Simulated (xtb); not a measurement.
**C2H6ClGaSi (SMILES C=C(Cl)[SiH2][GaH2]): GFN2-xTB**

Aim: the vertical singlet–triplet gap of C2H6ClGaSi at GFN2-xTB, from 2 runs. 

The calculation is run with xtb 6.7.1.

20 further runs of the same task are left out: 20 set aside as unsound or not needed.

## Step 1: The system as given

The species is C2H6ClGaSi (11 atoms), meant as a singlet with charge 0. As SMILES, `C=C(Cl)[SiH2][GaH2]`. The shape comes from GFN2-xTB, which is rough for such elements, and wasn't checked as a minimum. This is one conformer, not always the lowest.

Bond lengths: C1–C2 1.323 Å, C2–Cl3 1.734 Å, C2–Si4 1.908 Å, Si4–Ga5 2.421 Å, C1–H6 1.078 Å, C1–H7 1.086 Å, Si4–H8 1.479 Å, Si4–H9 1.479 Å, Ga5–H10 1.616 Å, Ga5–H11 1.615 Å. Some angles: C1–C2–Cl3 119.9°, C1–C2–Si4 124.2°, Cl3–C2–Si4 115.8°, C2–Si4–Ga5 104.6°, C2–C1–H6 123.4°, C2–C1–H7 119.7°, C2–Si4–H8 106.5°, C2–Si4–H9 106.2°, Ga5–Si4–H8 116.7°, Ga5–Si4–H9 115.1°.

## Step 2: Energy and forces at GFN2-xTB

Input file mol.coord:

```
$coord
     -1.947513949517      2.692443987844      0.196777181357  c
     -0.215088627505      2.073955524516     -1.497381186631  c
      0.389793807727      4.072907819145     -4.022225364482  cl
      1.739266130583     -0.954632946377     -1.388514064591  si
      0.250502095080     -3.154274155442      2.335758181821  ga
     -3.036600909661      4.412661679091      0.112457601676  h
     -2.331449606257      1.426232998039      1.766024652508  h
      1.355009220402     -2.238040443917     -3.840736067473  h
      4.414702583306     -0.150686761178     -1.300679594319  h
      1.813910312506     -5.281142011447      3.871160658080  h
     -2.432531056663     -2.899444587536      3.767358002054  h
$end
```

Launch:

```bash
$ xtb mol.coord --gfn 2 --grad --json -P 1 | tee xtb.out
```

Log:

```text
* xtb version 6.7.1
[...]
          :  # basis functions                  44          :
[...]
          :  # electrons                        28          :
[...]
          :  Hamiltonian                  GFN2-xTB          :
[...]
          :  net charge                          0          :
          :  unpaired electrons                  0          :
[...]
   *** convergence criteria satisfied after 15 iterations ***
[...]
         ::                     SUMMARY                     ::
         :::::::::::::::::::::::::::::::::::::::::::::::::::::
         :: total energy             -14.752809653838 Eh    ::
         :: gradient norm              0.000476086396 Eh/a0 ::
         :: HOMO-LUMO gap              3.399492375721 eV    ::
         ::.................................................::
         :: SCC energy               -14.881338058064 Eh    ::
         :: -> isotropic ES            0.028028241360 Eh    ::
         :: -> anisotropic ES         -0.000453503589 Eh    ::
         :: -> anisotropic XC          0.004001251835 Eh    ::
         :: -> dispersion             -0.008587710240 Eh    ::
         :: repulsion energy           0.128528404225 Eh    ::
         :: add. restraining           0.000000000000 Eh    ::
         :: total charge               0.000000000000 e     ::
         :::::::::::::::::::::::::::::::::::::::::::::::::::::
[...]
        14        2.0000           -0.3842563             -10.4561 (HOMO)
        15                         -0.2593272              -7.0567 (LUMO)
[...]
     #   Z          covCN         q      C6AA      α(0)
     1   6 c        2.902    -0.090    30.257     9.019
     2   6 c        2.745    -0.015    28.364     8.720
     3  17 cl       1.002    -0.183   104.924    15.671
     4  14 si       3.694     0.427    99.022    19.060
     5  31 ga       2.687     0.068   217.022    33.037
     6   1 h        0.926     0.065     2.141     2.288
     7   1 h        0.925     0.073     2.057     2.243
     8   1 h        0.914    -0.050     4.098     3.166
     9   1 h        0.914    -0.048     4.035     3.142
    10   1 h        0.882    -0.121     6.380     3.954
    11   1 h        0.882    -0.126     6.592     4.019
[...]
     #   Z sym  total        # sym  WBO       # sym  WBO       # sym  WBO
 ---------------------------------------------------------------------------
     1   6 c    3.990 --     2 c    1.928     6 h    0.968     7 h    0.921
     2   6 c    3.870 --     1 c    1.928     3 cl   0.987     4 si   0.822
     3  17 cl   1.122 --     2 c    0.987
     4  14 si   3.560 --     8 h    0.846     9 h    0.842     2 c    0.822
                             5 ga   0.782    11 h    0.115    10 h    0.111
     5  31 ga   2.718 --    10 h    0.797    11 h    0.791     4 si   0.782
     6   1 h    0.996 --     1 c    0.968
     7   1 h    0.995 --     1 c    0.921
     8   1 h    0.997 --     4 si   0.846
     9   1 h    0.998 --     4 si   0.842
    10   1 h    0.983 --     5 ga   0.797     4 si   0.111
    11   1 h    0.983 --     5 ga   0.791     4 si   0.115
 ---------------------------------------------------------------------------
[...]
molecular dipole:
                 x           y           z       tot (Debye)
 q only:        0.310      -0.130      -0.244
   full:        0.164       0.102      -0.269       0.841
molecular quadrupole (traceless):
[...]
          | TOTAL ENERGY              -14.752809653838 Eh   |
          | GRADIENT NORM               0.000476086396 Eh/α |
          | HOMO-LUMO GAP               3.399492375721 eV   |
           -------------------------------------------------
[...]
```

Standard error:

```text
normal termination of xtb
```

Wall time 0.047 s (1 thread of Intel Xeon Platinum 8559C (Emerald Rapids), shared host).

## Step 3: The triplet, same level

Input file .CHRG:

```
0
```

Input file .UHF:

```
2
```

Input file input.xyz:

```xyz
11

C     -1.03058000     1.42478000     0.10413000
C     -0.11382000     1.09749000    -0.79238000
Cl     0.20627000     2.15529000    -2.12847000
Si     0.92038000    -0.50517000    -0.73477000
Ga     0.13256000    -1.66917000     1.23603000
H     -1.60690000     2.33508000     0.05951000
H     -1.23375000     0.75473000     0.93454000
H      0.71704000    -1.18432000    -2.03243000
H      2.33616000    -0.07974000    -0.68829000
H      0.95988000    -2.79466000     2.04853000
H     -1.28724000    -1.53432000     1.99360000
```

Launch:

```bash
$ xtb input.xyz --grad | tee input.out
```

Log, shortened:

```text
* xtb version 6.7.1
[...]
          :  # basis functions                  44          :
[...]
          :  # electrons                        28          :
[...]
          :  Hamiltonian                  GFN2-xTB          :
[...]
          :  net charge                          0          :
          :  unpaired electrons                  2          :
[...]
   *** convergence criteria satisfied after 22 iterations ***
[...]
         ::                     SUMMARY                     ::
         :::::::::::::::::::::::::::::::::::::::::::::::::::::
         :: total energy             -14.618092338640 Eh    ::
         :: gradient norm              0.057839888242 Eh/a0 ::
         :: HOMO-LUMO gap              0.300086573283 eV    ::
         ::.................................................::
         :: SCC energy               -14.746620742869 Eh    ::
         :: -> isotropic ES            0.023324210573 Eh    ::
         :: -> anisotropic ES         -0.000605011688 Eh    ::
         :: -> anisotropic XC         -0.003439599789 Eh    ::
         :: -> dispersion             -0.008430196972 Eh    ::
         :: repulsion energy           0.128528404229 Eh    ::
         :: add. restraining           0.000000000000 Eh    ::
         :: total charge               0.000000000728 e     ::
         :::::::::::::::::::::::::::::::::::::::::::::::::::::
[...]
        15        0.9970           -0.2424415              -6.5972 (HOMO)
        16        0.0030           -0.2314135              -6.2971 (LUMO)
[...]
molecular dipole:
                 x           y           z       tot (Debye)
 q only:        0.351      -0.577       0.051
   full:        0.363      -0.514      -0.127       1.632
molecular quadrupole (traceless):
[...]
          | TOTAL ENERGY              -14.618092338640 Eh   |
          | GRADIENT NORM               0.057839888242 Eh/α |
          | HOMO-LUMO GAP               0.300086573283 eV   |
           -------------------------------------------------
[...]
```

Standard error:

```text
normal termination of xtb
```

Run time: 0.047 s. Hardware: 1 thread of Intel Xeon Platinum 8559C (Emerald Rapids), shared host.

## Step 4: What came out

Level: GFN2-xTB.

| quantity | value |
| --- | --- |
| singlet: total energy | -14.75281 Eh |
| singlet: dipole moment | 0.84 D |
| singlet: HOMO energy | -10.46 eV |
| singlet: LUMO energy | -7.06 eV |
| singlet: HOMO–LUMO gap | 3.40 eV |
| singlet: dispersion energy | -22.55 kJ/mol |
| singlet: largest force on an atom | 0.013 eV/Å |
| singlet: mean polarisability (D4 model) | 104.3 bohr³ |
| triplet: total energy | -14.61809 Eh |
| triplet: dipole moment | 1.63 D |
| triplet: HOMO energy (partly filled) | -6.60 eV |
| triplet: LUMO energy | -6.30 eV |
| triplet: dispersion energy | -22.13 kJ/mol |
| triplet: largest force on an atom | 1.829 eV/Å |
| triplet: mean polarisability (D4 model) | 103.5 bohr³ |
| vertical energy of the triplet above the singlet | 3.666 eV |

What this shows: The method runs without spin polarisation, so open shells lack the exchange term that lowers high spin: such gaps come out too high and can have the wrong sign. At this shape the triplet lies 3.67 eV (85 kcal/mol) above the singlet. Mulliken charges (triplet) run from -0.16 on Cl3 to +0.40 on Si4.
